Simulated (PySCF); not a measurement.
# C6H6N6Ti (+2): ligand-field states

Wanted: ligand-field states for C6H6N6Ti (+2).

Computed with PySCF 2.14.0 and routines of our own; the level stands in each step. Atoms count from 0.

## Step 1: The system as given

19 atoms, charge 2, states of the metal's open shell are computed; geometry from: model geometry, bond lengths from ionic radii.

## Step 2: Ligand-field states: state-averaged CASSCF

What the job is given:

```
{"job": {"kind": "lf", "basis": {"metal": "x2c-TZVPall", "ligand": "x2c-SVPall"}, "nevpt": true}, "charge": 2, "metal": "Ti", "open_shell": "d2"}
Ti     0.000000     0.000000     0.000000
N      0.000000     0.000000     2.280000
C      0.000000     0.000000     3.430000
H      0.000000     0.000000     4.510000
N      0.000000     0.000000    -2.280000
C      0.000000     0.000000    -3.430000
H      0.000000     0.000000    -4.510000
N      2.280000     0.000000     0.000000
C      3.430000     0.000000     0.000000
H      4.510000     0.000000     0.000000
N     -2.280000     0.000000     0.000000
C     -3.430000     0.000000     0.000000
H     -4.510000     0.000000     0.000000
N      0.000000     2.280000     0.000000
C      0.000000     3.430000     0.000000
H      0.000000     4.510000     0.000000
N     -0.000000    -2.280000     0.000000
C     -0.000000    -3.430000     0.000000
H     -0.000000    -4.510000     0.000000
```

Method: state-averaged CASSCF of the metal d shell, SC-NEVPT2 on the averaged canonical orbitals, state-interaction spin-orbit coupling.

Started as:

```bash
OMP_NUM_THREADS=1 python lf_run.py task.json out
```

This one command runs all jobs of the session in turn.

The log of the run:

```text
basis functions 246, electrons 104, active (2e, 5o)
stage 1: DIIS on the effective Fock matrix, level shift 0.30
cycle   1  E = -1408.4044765118  dE = -1.408e+03  max|g| = 6.938e-01
cycle   2  E = -1409.3306398683  dE = -9.262e-01  max|g| = 2.501e-01
cycle   3  E = -1409.4782621913  dE = -1.476e-01  max|g| = 1.126e-01
cycle   4  E = -1409.5133162221  dE = -3.505e-02  max|g| = 5.578e-02
cycle   5  E = -1409.5213629871  dE = -8.047e-03  max|g| = 2.843e-02
cycle   6  E = -1409.5239922486  dE = -2.629e-03  max|g| = 1.196e-02
cycle   7  E = -1409.5246359020  dE = -6.437e-04  max|g| = 5.489e-03
cycle   8  E = -1409.5247524041  dE = -1.165e-04  max|g| = 2.812e-03
cycle   9  E = -1409.5247747076  dE = -2.230e-05  max|g| = 1.486e-03
cycle  10  E = -1409.5247790970  dE = -4.389e-06  max|g| = 6.161e-04
cycle  11  E = -1409.5247799804  dE = -8.834e-07  max|g| = 2.898e-04
cycle  12  E = -1409.5247801558  dE = -1.754e-07  max|g| = 1.387e-04
cycle  13  E = -1409.5247801897  dE = -3.386e-08  max|g| = 6.166e-05
cycle  14  E = -1409.5247801968  dE = -7.072e-09  max|g| = 3.589e-05
cycle  15  E = -1409.5247801983  dE = -1.513e-09  max|g| = 1.326e-05
cycle  16  E = -1409.5247801986  dE = -3.495e-10  max|g| = 7.337e-06
converged average energy = -1409.5247801986

 mult deg   label        CASSCF/cm-1   NEVPT2/cm-1
   3   3   3T1g                0.0           0.0
   1   3   1T2g            10712.3        8930.2
   1   2   1Eg             10993.7        9132.3
   3   3   3T2g            11222.7       13791.3
   1   1   1A1g            22297.1       19505.4
   3   3   3T1g            22147.4       22069.7
   1   3   1T2g            24383.4       24682.4
   1   3   1T1g            27082.4       27334.5
   3   1   3A2g            24508.1       28936.8
   1   2   1Eg             38670.3       40748.1
   1   1   1A1g            56563.0       53161.7

spin-orbit levels / cm-1
      0.00  x2  3T1g 1.00
      1.92  x3  3T1g 1.00
    153.30  x3  3T1g 1.00
    228.76  x1  3T1g 1.00
   9004.57  x3  1T2g 1.00
   9210.97  x2  1Eg 1.00
  13816.90  x1  3T2g 1.00
  13847.34  x3  3T2g 1.00
  13897.97  x3  3T2g 1.00
  13899.19  x2  3T2g 1.00
  19580.39  x1  1A1g 1.00
  22055.56  x1  3T1g 1.00
  22100.73  x3  3T1g 1.00
  22196.39  x3  3T1g 1.00
  22198.78  x2  3T1g 1.00
  24761.23  x3  1T2g 1.00
  27414.53  x3  1T1g 1.00
  29021.19  x3  3A2g 1.00
  40829.03  x2  1Eg 1.00
  53243.18  x1  1A1g 1.00
```

Wall time 23 s (1 thread of Intel Xeon 6975P-C, shared host); peak memory 0.71 GiB.

From this job:

| quantity | value |
| --- | --- |
| spin-orbit constant ζ | 116 cm⁻¹ |

Powder susceptibility:

| T (K) | χT (cm³ K/mol) | μ(eff) |
| --- | --- | --- |
| 2 | 0.093 | 0.86 |
| 5 | 0.121 | 0.98 |
| 10 | 0.154 | 1.11 |
| 20 | 0.216 | 1.31 |
| 30 | 0.277 | 1.49 |
| 50 | 0.399 | 1.79 |
| 75 | 0.542 | 2.08 |
| 100 | 0.665 | 2.31 |
| 150 | 0.848 | 2.60 |
| 200 | 0.969 | 2.78 |
| 250 | 1.051 | 2.90 |
| 300 | 1.111 | 2.98 |

## Step 3: Ligand-field states: state-averaged CASSCF (axial bond length × 0.9)

What the job is given:

```
{"job": {"kind": "lf", "basis": {"metal": "x2c-TZVPall", "ligand": "x2c-SVPall"}, "nevpt": true, "reuse": true}, "charge": 2, "metal": "Ti", "open_shell": "d2"}
Ti     0.000000     0.000000     0.000000
N      0.000000     0.000000     2.052000
C      0.000000     0.000000     3.202000
H      0.000000     0.000000     4.282000
N      0.000000     0.000000    -2.052000
C      0.000000     0.000000    -3.202000
H      0.000000     0.000000    -4.282000
N      2.280000     0.000000     0.000000
C      3.430000     0.000000     0.000000
H      4.510000     0.000000     0.000000
N     -2.280000     0.000000     0.000000
C     -3.430000     0.000000     0.000000
H     -4.510000     0.000000     0.000000
N      0.000000     2.280000     0.000000
C      0.000000     3.430000     0.000000
H      0.000000     4.510000     0.000000
N     -0.000000    -2.280000     0.000000
C     -0.000000    -3.430000     0.000000
H     -0.000000    -4.510000     0.000000
```

With the program's defaults for keys left out, this is: state-averaged CASSCF of the metal d shell, SC-NEVPT2 on the averaged canonical orbitals, state-interaction spin-orbit coupling.

The log of the run:

```text
basis functions 246, electrons 104, active (2e, 5o)
start from the orbitals of the previous structure
stage 1: DIIS on the effective Fock matrix, level shift 0.30
cycle   1  E = -1405.9260899523  dE = -1.406e+03  max|g| = 3.711e+00
cycle   2  E = -1409.3451702424  dE = -3.419e+00  max|g| = 5.219e-01
cycle   3  E = -1409.4808148924  dE = -1.356e-01  max|g| = 1.088e-01
cycle   4  E = -1409.4910361349  dE = -1.022e-02  max|g| = 3.188e-02
cycle   5  E = -1409.4931097242  dE = -2.074e-03  max|g| = 8.876e-03
cycle   6  E = -1409.4933480457  dE = -2.383e-04  max|g| = 4.182e-03
cycle   7  E = -1409.4934078622  dE = -5.982e-05  max|g| = 2.149e-03
cycle   8  E = -1409.4934261604  dE = -1.830e-05  max|g| = 9.778e-04
cycle   9  E = -1409.4934307894  dE = -4.629e-06  max|g| = 4.313e-04
cycle  10  E = -1409.4934318925  dE = -1.103e-06  max|g| = 1.779e-04
cycle  11  E = -1409.4934321028  dE = -2.102e-07  max|g| = 7.360e-05
cycle  12  E = -1409.4934321441  dE = -4.136e-08  max|g| = 3.827e-05
cycle  13  E = -1409.4934321535  dE = -9.398e-09  max|g| = 2.375e-05
cycle  14  E = -1409.4934321563  dE = -2.773e-09  max|g| = 1.613e-05
cycle  15  E = -1409.4934321573  dE = -1.063e-09  max|g| = 1.062e-05
cycle  16  E = -1409.4934321577  dE = -3.579e-10  max|g| = 6.372e-06
converged average energy = -1409.4934321577

 mult deg   label        CASSCF/cm-1   NEVPT2/cm-1
   3   1   3A2g                0.0           0.0
   3   2   3Eg               147.0         818.9
   1   1   1B2g            10206.4        8362.0
   1   1   1B1g            10299.6        8424.1
   1   2   1Eg             10161.7        9139.9
   1   1   1A1g            10624.6        9663.7
   3   2   3Eg             12470.4       16042.9
   1   1   1A1g            21831.8       19202.0
   3   1   3B2g            17574.5       21772.4
   3   1   3A2g            22341.3       23857.3
   1   2   1Eg             24371.9       25732.6
   3   2   3Eg             26490.2       27625.6
   1   1   1A2g            27272.4       29114.2
   1   1   1B2g            30436.5       32218.6
   1   2   1Eg             31775.4       33036.0
   3   1   3B1g            31352.7       37528.5
   1   1   1A1g            43645.7       46931.5
   1   1   1B1g            45279.5       48926.7
   1   1   1A1g            63470.2       62453.3

spin-orbit levels / cm-1
      0.00  x1  3A2g 0.99
      5.66  x2  3A2g 0.99
    750.64  x1  3Eg 1.00
    751.83  x1  3Eg 1.00
    835.43  x2  3Eg 0.99
    907.71  x1  3Eg 1.00
    916.89  x1  3Eg 0.99
   8372.53  x1  1B2g 1.00
   8436.59  x1  1B1g 1.00
   9149.58  x2  1Eg 1.00
   9675.72  x1  1A1g 1.00
  16032.08  x1  3Eg 1.00
  16033.17  x1  3Eg 1.00
  16057.03  x2  3Eg 1.00
  16079.52  x1  3Eg 1.00
  16080.19  x1  3Eg 1.00
  19213.06  x1  1A1g 1.00
  21785.06  x2  3B2g 1.00
  21785.28  x1  3B2g 1.00
  23868.50  x2  3A2g 1.00
  23870.28  x1  3A2g 1.00
  25745.51  x2  1Eg 1.00
  27587.86  x1  3Eg 1.00
  27589.36  x1  3Eg 1.00
  27639.26  x2  3Eg 1.00
  27687.59  x1  3Eg 1.00
  27689.18  x1  3Eg 1.00
  29127.33  x1  1A2g 1.00
  32230.39  x1  1B2g 1.00
  33048.87  x2  1Eg 1.00
```

Run time: 20 s. Hardware: 1 thread of Intel Xeon 6975P-C, shared host; peak memory 0.68 GiB.

In short:

| quantity | value |
| --- | --- |
| spin-orbit constant ζ | 113 cm⁻¹ |

Powder susceptibility:

| T (K) | χT (cm³ K/mol) | μ(eff) |
| --- | --- | --- |
| 2 | 0.395 | 1.78 |
| 20 | 0.862 | 2.63 |
| 100 | 0.926 | 2.72 |
| 300 | 1.050 | 2.90 |

## Step 4: Ligand-field states: state-averaged CASSCF (axial bond length × 0.95)

The job, as its differences from that of step 3:

```diff
@@ -2,8 +2,8 @@
 Ti     0.000000     0.000000     0.000000
-N      0.000000     0.000000     2.052000
-C      0.000000     0.000000     3.202000
-H      0.000000     0.000000     4.282000
-N      0.000000     0.000000    -2.052000
-C      0.000000     0.000000    -3.202000
-H      0.000000     0.000000    -4.282000
+N      0.000000     0.000000     2.166000
+C      0.000000     0.000000     3.316000
+H      0.000000     0.000000     4.396000
+N      0.000000     0.000000    -2.166000
+C      0.000000     0.000000    -3.316000
+H      0.000000     0.000000    -4.396000
 N      2.280000     0.000000     0.000000
```

With the program's defaults for keys left out, this is: state-averaged CASSCF of the metal d shell, SC-NEVPT2 on the averaged canonical orbitals, state-interaction spin-orbit coupling.

The log of the run:

```text
basis functions 246, electrons 104, active (2e, 5o)
start from the orbitals of the previous structure
stage 1: DIIS on the effective Fock matrix, level shift 0.30
cycle   1  E = -1407.9541556229  dE = -1.408e+03  max|g| = 3.451e+00
cycle   2  E = -1409.4548881160  dE = -1.501e+00  max|g| = 4.103e-01
cycle   3  E = -1409.5094652486  dE = -5.458e-02  max|g| = 7.382e-02
cycle   4  E = -1409.5134440560  dE = -3.979e-03  max|g| = 1.811e-02
cycle   5  E = -1409.5140334065  dE = -5.894e-04  max|g| = 8.050e-03
cycle   6  E = -1409.5141341007  dE = -1.007e-04  max|g| = 3.799e-03
cycle   7  E = -1409.5141616438  dE = -2.754e-05  max|g| = 1.788e-03
cycle   8  E = -1409.5141698615  dE = -8.218e-06  max|g| = 8.058e-04
cycle   9  E = -1409.5141719338  dE = -2.072e-06  max|g| = 3.758e-04
cycle  10  E = -1409.5141724186  dE = -4.848e-07  max|g| = 1.460e-04
cycle  11  E = -1409.5141725038  dE = -8.526e-08  max|g| = 4.403e-05
cycle  12  E = -1409.5141725161  dE = -1.224e-08  max|g| = 2.005e-05
cycle  13  E = -1409.5141725179  dE = -1.823e-09  max|g| = 1.209e-05
cycle  14  E = -1409.5141725184  dE = -4.864e-10  max|g| = 6.411e-06
converged average energy = -1409.5141725184

 mult deg   label        CASSCF/cm-1   NEVPT2/cm-1
   3   1   3A2g                0.0           0.0
   3   2   3Eg                46.8         287.2
   1   1   1B2g            10551.3        8728.7
   1   1   1B1g            10722.6        8848.2
   1   2   1Eg             10447.6        8952.2
   1   1   1A1g            10774.9        9271.1
   3   2   3Eg             11862.8       14861.0
   3   1   3B2g            14081.7       17387.4
   1   1   1A1g            22154.9       19355.6
   3   1   3A2g            22115.4       22668.2
   3   2   3Eg             24089.9       24553.0
   1   2   1Eg             24484.4       25223.9
   1   1   1A2g            27040.7       27926.5
   1   1   1B2g            27122.1       28089.2
   1   2   1Eg             29198.8       29915.7
   3   1   3B1g            27604.9       32812.6
   1   1   1A1g            41286.9       43984.1
   1   1   1B1g            41716.5       44493.9
   1   1   1A1g            59412.2       57013.0

spin-orbit levels / cm-1
      0.00  x1  3A2g 0.94 3Eg 0.06
     10.86  x2  3A2g 0.95 3Eg 0.05
    235.75  x1  3Eg 1.00
    237.24  x1  3Eg 1.00
    331.60  x2  3Eg 0.95 3A2g 0.05
    392.21  x1  3Eg 1.00
    417.76  x1  3Eg 0.94 3A2g 0.06
   8754.70  x1  1B2g 1.00
   8877.02  x1  1B1g 1.00
   8977.80  x2  1Eg 1.00
   9299.77  x1  1A1g 1.00
  14864.59  x1  3Eg 1.00
  14866.80  x1  3Eg 1.00
  14891.83  x2  3Eg 1.00
  14916.24  x1  3Eg 1.00
  14917.23  x1  3Eg 1.00
  17417.59  x2  3B2g 1.00
  17417.75  x1  3B2g 1.00
  19382.31  x1  1A1g 1.00
  22695.89  x2  3A2g 1.00
  22696.95  x1  3A2g 1.00
  24532.18  x1  3Eg 1.00
  24535.46  x1  3Eg 1.00
  24580.67  x2  3Eg 1.00
  24631.55  x1  3Eg 1.00
  24633.42  x1  3Eg 1.00
  25255.96  x2  1Eg 1.00
  27956.32  x1  1A2g 1.00
  28117.68  x1  1B2g 1.00
  29945.33  x2  1Eg 1.00
```

Run time: 19 s. Hardware: 1 thread of Intel Xeon 6975P-C, shared host; peak memory 0.67 GiB.

From this job:

| quantity | value |
| --- | --- |
| spin-orbit constant ζ | 115 cm⁻¹ |

Powder susceptibility:

| T (K) | χT (cm³ K/mol) | μ(eff) |
| --- | --- | --- |
| 2 | 0.141 | 1.06 |
| 20 | 0.624 | 2.23 |
| 100 | 0.806 | 2.54 |
| 300 | 1.095 | 2.96 |

(Part 1 of 2 ends here.)
